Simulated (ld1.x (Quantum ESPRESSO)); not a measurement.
# A PAW potential for platinum, from input to tests

Task: generate the file, and judge it by its errors in other configurations, its logarithmic derivatives, its ghosts and its cutoff.

Method: ld1.x (Quantum ESPRESSO) 7.5, PBE, scalar-relativistic.

## Step 1: Starting point

Typed settings, in words:

| Item | Value |
| --- | --- |
| element | platinum (Pt, Z = 78) |
| type | PAW |
| frozen core | [Kr] 4d10 4f14 |
| valence charge | 18 |
| reference configuration | 5s2 5p6 5d9 6s1 6p0 |
| partial waves | 5s (bound): rcut 1.45, rcutus 1.65 bohr; 6s (bound): rcut 1.45, rcutus 1.65 bohr; 5p (bound): rcut 1.60, rcutus 1.75 bohr; 6p (bound, empty): rcut 1.60, rcutus 1.75 bohr; 5d (bound): rcut 1.40, rcutus 1.90 bohr; 5d channel at 1.3 Ry: rcut 1.40, rcutus 1.90 bohr |
| local potential | all-electron potential smoothed inside 1.60 bohr (lloc = -1) |
| core correction | Bessel-smoothed model core inside 1.10 bohr |
| augmentation charge | BESSEL, radius 1.30 bohr |

## Step 2: Generation

The input, Pt.in:

```
 &input
   title='Pt', zed=78., rel=1, dft='PBE', iswitch=3,
   config='[Xe] 4f14 5d9 6s1 6p0',
   nld=3, rlderiv=2.05, eminld=-9.0, emaxld=5.0, deld=0.04
 /
 &inputp
   pseudotype=3, lpaw=.true., tm=.true., lloc=-1, rcloc=1.60,
   nlcc=.true., new_core_ps=.true., rcore=1.10,
   which_augfun='BESSEL', rmatch_augfun=1.30,
   file_pseudopw='Pt.UPF', file_wfcaegen='ae.wfc', file_wfcncgen='nc.wfc', file_beta='beta', file_chi='chi', file_wfcusgen='us.wfc'
 /
6
5S  1  0   2.00   0.00  1.45  1.65  0.0
6S  2  0   1.00   0.00  1.45  1.65  0.0
5P  2  1   6.00   0.00  1.60  1.75  0.0
6P  3  1   0.00   0.00  1.60  1.75  0.0
5D  3  2   9.00   0.00  1.40  1.90  0.0
5D  3  2   0.00   1.30  1.40  1.90  0.0
 &test
   configts(1)='5s2 5p6 5d9 6s1 6p0'
 /
```

Run with:

```bash
ld1.x < Pt.in > Pt.out
```

Output in Pt.out (without the banner and most projector matrices):

```text
     Program LD1 v.7.5
     --------------------------- All-electron run ----------------------------

     Pt
     scalar relativistic calculation

     atomic number is 78.00
     dft =PBE   lsd =0 sic =0 latt =0  beta=0.20 tr2=1.0E-14
     Exchange-correlation= PBE
                           (   1   4   3   4   0   0   0)
     mesh =1277 r(mesh) =  98.81913 a.u. xmin = -7.00 dx = 0.01250
     1 Ry =  13.60569312 eV, c = 137.03599908

     n l     nl                  e(Ry)          e(Ha)          e(eV)
     1 0     1S 1( 2.00)     -5765.1789     -2882.5894    -78439.2542
     2 0     2S 1( 2.00)     -1012.7710      -506.3855    -13779.4512
     2 1     2P 1( 6.00)      -877.5779      -438.7889    -11940.0552
     3 0     3S 1( 2.00)      -237.8928      -118.9464     -3236.6959
     3 1     3P 1( 6.00)      -198.5305       -99.2653     -2701.1453
     4 0     4S 1( 2.00)       -51.1201       -25.5601      -695.5248
     4 1     4P 1( 6.00)       -38.2145       -19.1072      -519.9347
     3 2     3D 1(10.00)      -155.8883       -77.9441     -2120.9682
     5 0     5S 1( 2.00)        -7.4835        -3.7418      -101.8186
     5 1     5P 1( 6.00)        -4.1173        -2.0586       -56.0182
     4 2     4D 1(10.00)       -22.5518       -11.2759      -306.8335
     4 3     4F 1(14.00)        -5.1506        -2.5753       -70.0775
     5 2     5D 1( 9.00)        -0.4514        -0.2257        -6.1410
     6 0     6S 1( 1.00)        -0.4159        -0.2080        -5.6590
     6 1     6P 1( 0.00)        -0.0618        -0.0309        -0.8404

     final scf error:  8.4E-15 reached in  33 iterations

     Etot =  -36827.040744 Ry,  -18413.520372 Ha, -501057.414987 eV

     Ekin =   41083.472486 Ry,   20541.736243 Ha,  558969.119073 eV
     Encl =  -91527.342179 Ry,  -45763.671089 Ha,-1245292.930048 eV
     Eh   =   14325.193858 Ry,    7162.596929 Ha,  194904.191556 eV
     Exc  =    -708.364909 Ry,    -354.182454 Ha,   -9637.795568 eV

     normalization and overlap integrals

     s(1S/1S) =  1.000000  <r> =   0.0171  <r2> =    0.0004  r(max) =   0.0106
     s(2S/2S) =  1.000000  <r> =   0.0723  <r2> =    0.0062  r(max) =   0.0612
     s(2P/2P) =  1.000000  <r> =   0.0652  <r2> =    0.0052  r(max) =   0.0507
     s(3S/3S) =  1.000000  <r> =   0.1871  <r2> =    0.0400  r(max) =   0.1726
     s(3P/3P) =  1.000000  <r> =   0.1882  <r2> =    0.0411  r(max) =   0.1726
     s(4S/4S) =  1.000000  <r> =   0.4150  <r2> =    0.1944  r(max) =   0.3890
     s(4P/4P) =  1.000000  <r> =   0.4419  <r2> =    0.2219  r(max) =   0.4089
     s(3D/3D) =  1.000000  <r> =   0.1704  <r2> =    0.0340  r(max) =   0.1396
     s(5S/5S) =  1.000000  <r> =   0.9525  <r2> =    1.0184  r(max) =   0.8657
     s(5P/5P) =  1.000000  <r> =   1.1047  <r2> =    1.3824  r(max) =   0.9810
     s(4D/4D) =  1.000000  <r> =   0.4682  <r2> =    0.2534  r(max) =   0.4193
     s(4F/4F) =  1.000000  <r> =   0.5162  <r2> =    0.3247  r(max) =   0.3842
     s(5D/5D) =  1.000000  <r> =   1.6991  <r2> =    3.5189  r(max) =   1.2596
     s(6S/6S) =  1.000000  <r> =   2.9330  <r2> =    9.9362  r(max) =   2.3828
     s(6P/6P) =  1.000000  <r> =   5.0579  <r2> =   31.0052  r(max) =   3.6906

     ------------------------ End of All-electron run ------------------------

     --------------------- Generating PAW atomic setup --------------------

      Generating local potential from pseudized AE potential:
      Matching radius rcloc =   1.6000

      Local pseudo, rcloc= 1.597 Estimated cut-off energy=    10.01 Ry

      Computing core charge for nlcc:

       r > 1.11 : true rho core
      Core charge pseudized with two Bessel functions
      Integrated core pseudo-charge :   8.61
      Wfc-us  5S rcutus= 1.638  Estimated cut-off energy=    21.11 Ry
      Wfc-us  6S rcutus= 1.638  Estimated cut-off energy=    42.67 Ry
      Wfc-us  5P rcutus= 1.765  Estimated cut-off energy=    27.63 Ry
      Wfc-us  6P rcutus= 1.765  Estimated cut-off energy=    50.85 Ry
      Wfc-us  5D rcutus= 1.903  Estimated cut-off energy=    31.99 Ry
      Wfc-us  5D rcutus= 1.903  Estimated cut-off energy=    46.45 Ry

     Required augmentation: BESSEL   radius:    1.300000
     Suggested rho cutoff for augmentation:  58.06 Ry

     Estimated PAW energy = -916.359675 Ryd

     The PAW screened D coefficients
     8.78451     5.90146     0.00000     0.00000     0.00000     0.00000
     5.90146     2.95509     0.00000     0.00000     0.00000     0.00000
     0.00000     0.00000     0.28430     0.91035     0.00000     0.00000
     0.00000     0.00000     0.91035     0.25344     0.00000     0.00000
     0.00000     0.00000     0.00000     0.00000    -0.06692     0.05527
     0.00000     0.00000     0.00000     0.00000     0.05527     0.07174

     The PAW descreened D coefficients (US)
     2.09335     0.06741     0.00000     0.00000     0.00000     0.00000
     0.06741    -0.72903     0.00000     0.00000     0.00000     0.00000
     0.00000     0.00000     2.25201    -0.82459     0.00000     0.00000
     0.00000     0.00000    -0.82459    -0.75173     0.00000     0.00000
     0.00000     0.00000     0.00000     0.00000     1.77568     1.16076
     0.00000     0.00000     0.00000     0.00000     1.16076     0.67827

     ------------------- End of pseudopotential generation -------------------

     [... the all-electron block is printed once more ...]


     Computing logarithmic derivative in   2.03819
     Computing logarithmic derivative in   2.03819
     Computing the partial wave expansion
     R is outside the sphere for l=    0 j= 0.00
     R is outside the sphere for l=    0 j= 0.00
     R is outside the sphere for l=    1 j= 0.00
     R is outside the sphere for l=    1 j= 0.00
     R is outside the sphere for l=    2 j= 0.00
     R is outside the sphere for l=    2 j= 0.00

     ---------------------- Testing the pseudopotential ----------------------

     Pt
     scalar relativistic calculation

     atomic number is 78.00   valence charge is 18.00
     dft = SLA  PW   PBX  PBC   lsd =0 sic =0 latt =0  beta=0.20 tr2=1.0E-14
     mesh =1277 r(mesh) =  98.81913 xmin = -7.00 dx = 0.01250

     n l     nl             e AE (Ry)        e PS (Ry)    De AE-PS (Ry)
     1 0     5S   1( 2.00)       -7.48353       -7.48349       -0.00004
     2 1     5P   1( 6.00)       -4.11726       -4.11723       -0.00004
     3 2     5D   1( 9.00)       -0.45135       -0.45134       -0.00001
     2 0     6S   1( 1.00)       -0.41593       -0.41593        0.00000
     3 1     6P   1( 0.00)       -0.06177       -0.06177        0.00000

     eps = 3.0E-15  iter =  9

     Etot =  -36827.040744 Ry,  -18413.520372 Ha, -501057.414987 eV
     Etotps =  -916.359679 Ry,    -458.179839 Ha,  -12467.708581 eV

     Ekin =     412.181727 Ry,     206.090864 Ha,    5608.018092 eV
     Encl =    -823.698301 Ry,    -411.849151 Ha,  -11206.986314 eV
     Ehrt =     203.522020 Ry,     101.761010 Ha,    2769.058143 eV
     Ecxc =    -708.365124 Ry,    -354.182562 Ha,   -9637.798503 eV
     (Ecc =     -19.201009 Ry,      -9.600505 Ha,    -261.243039 eV)

     ---------------------- End of pseudopotential test ----------------------
```

It took 3 s on 1 thread, shared host. This counts the later configuration tests of the new file too.

Partial waves on a coarse radial grid (AE all-electron, PS pseudo):

| r (bohr) | 6p AE | 6p PS |
| --- | --- | --- |
| 0.095 | -0.0380 | -0.0156 |
| 0.190 | -0.0298 | -0.0596 |
| 0.285 | 0.0805 | -0.1244 |
| 0.380 | 0.0957 | -0.1991 |
| 0.475 | 0.0340 | -0.2711 |
| 0.570 | -0.0476 | -0.3288 |
| 0.665 | -0.1147 | -0.3635 |
| 0.760 | -0.1553 | -0.3704 |
| 0.855 | -0.1692 | -0.3497 |
| 0.950 | -0.1610 | -0.3052 |
| 1.045 | -0.1366 | -0.2441 |
| 1.140 | -0.1013 | -0.1743 |
| 1.235 | -0.0598 | -0.1036 |
| 1.330 | -0.0152 | -0.0374 |
| 1.425 | 0.0301 | 0.0213 |
| 1.520 | 0.0744 | 0.0722 |
| 1.615 | 0.1168 | 0.1166 |
| 1.710 | 0.1567 | 0.1567 |
| 1.805 | 0.1937 | 0.1937 |
| 1.900 | 0.2277 | 0.2277 |
| 1.995 | 0.2587 | 0.2587 |
| 2.090 | 0.2868 | 0.2868 |
| 2.185 | 0.3122 | 0.3122 |
| 2.280 | 0.3349 | 0.3349 |
| 2.375 | 0.3551 | 0.3551 |
| 2.470 | 0.3730 | 0.3730 |

## Step 3: Transferability test

The input, Pt.test.in:

```
 &input
   title='Pt', zed=78., rel=1, dft='PBE', iswitch=2,
   config='[Xe] 4f14 5d9 6s1 6p0'
 /
 &test
   file_pseudo='Pt.UPF', nconf=8,
   configts(1)='5s2 5p6 5d9 6s1 6p0',
   configts(2)='5s2 5p6 5d9 6s0 6p0',
   configts(3)='5s2 5p6 5d8 6s0 6p0',
   configts(4)='5s2 5p6 5d7 6s0 6p0',
   configts(5)='5s2 5p6 5d6 6s0 6p0',
   configts(6)='5s2 5p6 5d9 6s0 6p1',
   configts(7)='5s2 5p6 5d9.5 6s0.5 6p0',
   configts(8)='5s2 5p6 5d8 6s1 6p1'
 /
```

Run with:

```bash
ld1.x < Pt.test.in > Pt.test.out
```

Pt.test.out, the pseudopotential blocks, each with the warnings that came before it:

```text
     ---------------------- Testing the pseudopotential ----------------------

     Pt
     scalar relativistic calculation

     atomic number is 78.00   valence charge is 18.00
     dft =SLA  PW   PBX  PBC   lsd =0 sic =0 latt =0  beta=0.20 tr2=1.0E-14
     mesh =1277 r(mesh) =  98.81913 xmin = -7.00 dx = 0.01250

     n l     nl             e AE (Ry)        e PS (Ry)    De AE-PS (Ry)
     1 0     5S   1( 2.00)       -7.48353       -7.48349       -0.00004
     2 1     5P   1( 6.00)       -4.11726       -4.11723       -0.00004
     3 2     5D   1( 9.00)       -0.45135       -0.45134       -0.00001
     2 0     6S   1( 1.00)       -0.41593       -0.41593        0.00000
     3 1     6P   1( 0.00)       -0.06177       -0.06177        0.00000

     eps = 3.0E-15  iter =  9

     Etot =  -36827.040744 Ry,  -18413.520372 Ha, -501057.414987 eV
     Etotps =  -916.359679 Ry,    -458.179839 Ha,  -12467.708581 eV

     Ekin =     412.181727 Ry,     206.090864 Ha,    5608.018093 eV
     Encl =    -823.698301 Ry,    -411.849151 Ha,  -11206.986315 eV
     Ehrt =     203.522020 Ry,     101.761010 Ha,    2769.058143 eV
     Ecxc =    -708.365124 Ry,    -354.182562 Ha,   -9637.798503 eV
     (Ecc =     -19.201009 Ry,      -9.600505 Ha,    -261.243039 eV)

     ---------------------- End of pseudopotential test ----------------------

     ---------------------- Testing the pseudopotential ----------------------

     Pt
     scalar relativistic calculation

     atomic number is 78.00   valence charge is 18.00
     dft =SLA  PW   PBX  PBC   lsd =0 sic =0 latt =0  beta=0.20 tr2=1.0E-14
     mesh =1277 r(mesh) =  98.81913 xmin = -7.00 dx = 0.01250

     n l     nl             e AE (Ry)        e PS (Ry)    De AE-PS (Ry)
     1 0     5S   1( 2.00)       -8.08868       -8.08865       -0.00004
     2 1     5P   1( 6.00)       -4.72626       -4.72575       -0.00051
     3 2     5D   1( 9.00)       -1.05131       -1.05142        0.00010
     2 0     6S   1( 0.00)       -0.94666       -0.94750        0.00084
     3 1     6P   1( 0.00)       -0.48931       -0.48902       -0.00028

     eps = 1.1E-15  iter = 21

     Etot =  -36826.365005 Ry,  -18413.182502 Ha, -501048.221088 eV
     Etotps =  -915.683376 Ry,    -457.841688 Ha,  -12458.507006 eV
     dEtot_ae =       0.675739 Ry
     dEtot_ps =       0.676303 Ry,   Delta E=      -0.000564 Ry

     Ekin =     413.119409 Ry,     206.559705 Ha,    5620.775907 eV
     Encl =    -813.658033 Ry,    -406.829016 Ha,  -11070.381498 eV
     Ehrt =     192.887336 Ry,      96.443668 Ha,    2624.365901 eV
     Ecxc =    -708.032088 Ry,    -354.016044 Ha,   -9633.267316 eV
     (Ecc =     -19.201009 Ry,      -9.600505 Ha,    -261.243039 eV)

     ---------------------- End of pseudopotential test ----------------------

     Warning: n=1, l=0 expected 0 nodes, found 1
     Warning: n=2, l=1 expected 0 nodes, found 1
     ---------------------- Testing the pseudopotential ----------------------

     Pt
     scalar relativistic calculation

     atomic number is 78.00   valence charge is 18.00
     dft =SLA  PW   PBX  PBC   lsd =0 sic =0 latt =0  beta=0.20 tr2=1.0E-14
     mesh =1277 r(mesh) =  98.81913 xmin = -7.00 dx = 0.01250

     n l     nl             e AE (Ry)        e PS (Ry)    De AE-PS (Ry)
     1 0     5S   1( 2.00)       -9.02316       -9.02434        0.00118
     2 1     5P   1( 6.00)       -5.64791       -5.64807        0.00016
     3 2     5D   1( 8.00)       -1.90197       -1.90250        0.00052
     2 0     6S   1( 0.00)       -1.62679       -1.62844        0.00165
     3 1     6P   1( 0.00)       -1.05468       -1.05425       -0.00042

     eps = 8.9E-15  iter = 26

     Etot =  -36824.897554 Ry,  -18412.448777 Ha, -501028.255408 eV
     Etotps =  -914.215472 Ry,    -457.107736 Ha,  -12438.535158 eV
     dEtot_ae =       2.143190 Ry
     dEtot_ps =       2.144207 Ry,   Delta E=      -0.001018 Ry

     Ekin =     412.132248 Ry,     206.066124 Ha,    5607.344897 eV
     Encl =    -797.153129 Ry,    -398.576564 Ha,  -10845.820843 eV
     Ehrt =     177.990630 Ry,      88.995315 Ha,    2421.685890 eV
     Ecxc =    -707.185221 Ry,    -353.592611 Ha,   -9621.745103 eV
     (Ecc =     -19.201009 Ry,      -9.600505 Ha,    -261.243039 eV)

     ---------------------- End of pseudopotential test ----------------------
```

5 tests gave no usable energy difference (5s2 5p6 5d7 6s0 6p0; 5s2 5p6 5d6 6s0 6p0; 5s2 5p6 5d9 6s0 6p1; 5s2 5p6 5d9.5 6s0.5 6p0; others); the test run stopped with "negative rho".

Energies count from the reference configuration 5s2 5p6 5d9 6s1 6p0; the error is all-electron less pseudo. A star marks tests that logged a warning.

```tsv
valence configuration	charge	ΔE all-electron (eV)	error AE − PS (meV)
5s2 5p6 5d9 6s0 6p0	+1	9.194	-7.7
5s2 5p6 5d8 6s0 6p0 *	+2	29.160	-14
```

## Step 4: Logarithmic derivatives

Taken from the files of the generation run. The phase is arctan(r·u′/u) with u = r·R, unwrapped, with energies in Ry. A pole is an energy at which the radial function vanishes at the test radius. The pseudo phase is shifted by a multiple of π to meet the all-electron one at the reference energy. Levels narrower than the energy grid can be missing from the poles. Left out: p, where the overlap operator is not positive , so their phases aren't trusted. The last column is the largest difference on the grid between −1 and +1 Ry.

| channel | radius (bohr) | reference (Ry) | poles AE | poles PS | window around the reference with phases within 0.05 rad (Ry) | largest difference near zero (rad) |
| --- | --- | --- | --- | --- | --- | --- |
| s | 2.04 | -0.42 | -7.38 | -7.38 | the whole range | 0.000 |
| d | 2.04 | -0.45 | 0.82 | -0.80, 0.82 | -0.7 to 4.6 | 3.051 |

Phases (rad) along the scan:

| E (Ry) | d AE | d PS | s AE | s PS |
| --- | --- | --- | --- | --- |
| -9.00 | 1.403 | 4.544 | 1.368 | 1.368 |
| -8.52 | 1.399 | 4.539 | 1.348 | 1.348 |
| -8.04 | 1.393 | 4.533 | 1.297 | 1.297 |
| -7.56 | 1.387 | 4.527 | -0.680 | -0.680 |
| -7.08 | 1.380 | 4.520 | -1.692 | -1.691 |
| -6.60 | 1.372 | 4.513 | -1.739 | -1.739 |
| -6.12 | 1.364 | 4.504 | -1.762 | -1.762 |
| -5.64 | 1.353 | 4.493 | -1.780 | -1.780 |
| -5.16 | 1.342 | 4.481 | -1.797 | -1.797 |
| -4.68 | 1.327 | 4.467 | -1.815 | -1.815 |
| -4.20 | 1.310 | 4.449 | -1.835 | -1.835 |
| -3.72 | 1.288 | 4.427 | -1.858 | -1.858 |
| -3.24 | 1.259 | 4.397 | -1.887 | -1.887 |
| -2.76 | 1.218 | 4.355 | -1.922 | -1.922 |
| -2.28 | 1.155 | 4.291 | -1.969 | -1.969 |
| -1.80 | 1.041 | 4.175 | -2.034 | -2.033 |
| -1.32 | 0.782 | 3.909 | -2.128 | -2.128 |
| -0.84 | -0.022 | 3.029 | -2.279 | -2.279 |
| -0.36 | -1.037 | -1.037 | -2.541 | -2.541 |
| 0.12 | -1.386 | -1.385 | -2.996 | -2.996 |
| 0.60 | -1.529 | -1.529 | -3.576 | -3.576 |
| 1.08 | -1.611 | -1.611 | -4.006 | -4.006 |
| 1.56 | -1.669 | -1.669 | -4.251 | -4.251 |
| 2.04 | -1.717 | -1.717 | -4.394 | -4.394 |
| 2.52 | -1.764 | -1.762 | -4.486 | -4.485 |
| 3.00 | -1.814 | -1.810 | -4.549 | -4.548 |
| 3.48 | -1.873 | -1.864 | -4.595 | -4.595 |
| 3.96 | -1.951 | -1.933 | -4.632 | -4.631 |
| 4.44 | -2.064 | -2.026 | -4.661 | -4.660 |
| 4.92 | -2.250 | -2.163 | -4.686 | -4.685 |

## Step 5: Plane-wave convergence, by spherical Bessel functions

This step uses the generator's waves and projectors in a separate script. Basis: spherical Bessel functions vanishing at 20 bohr, q² up to the cutoff; potential fixed at the reference.

No cutoffs are read. The overlap operator is not positive in p (lowest eigenvalue -0.141), so the test is not defined there. Ghost test: ghost state, bound below the all-electron valence or empty levels of the same l: d at -10.9 eV (p not tested).

## Step 6: Outcome

| quantity | value |
| --- | --- |
| cutoffs | not determined |
| bound ghosts | d at -10.90 eV |
| largest test error (AE − PS) | -14 meV, for 5s2 5p6 5d8 6s0 6p0 (this test logged a warning) (5 tests unsolved) |
| largest phase difference near zero energy, channels read | 3.051 rad |
| lowest eigenvalue of the overlap (Bessel basis) | -0.141 (p) |

What this shows: A bound ghost (d) makes it unfit for use: electrons can fall into a state that the atom doesn't have. The overlap operator is not positive definite in p, so a plane-wave run would break down once the basis is large enough. The worst unpolarised test, 5s2 5p6 5d8 6s0 6p0, is off by 14 meV on 29.2 eV; by total energies transferability rates as good where solved. Atomic tests can pass in spite of a ghost, since they solve only for the levels asked. The test run broke off, so later configurations gave nothing; the verdict rests on few tests. No cutoffs are read. Of the channels read, d scatters worst near zero energy, by up to 3.05 rad. A step near π is an extra or missing state, not a misfit of shape. The pseudo curves have a pole with no partner nearby in the atom's: d at -0.80 Ry. All of this concerns the isolated atom, not yet a solid.
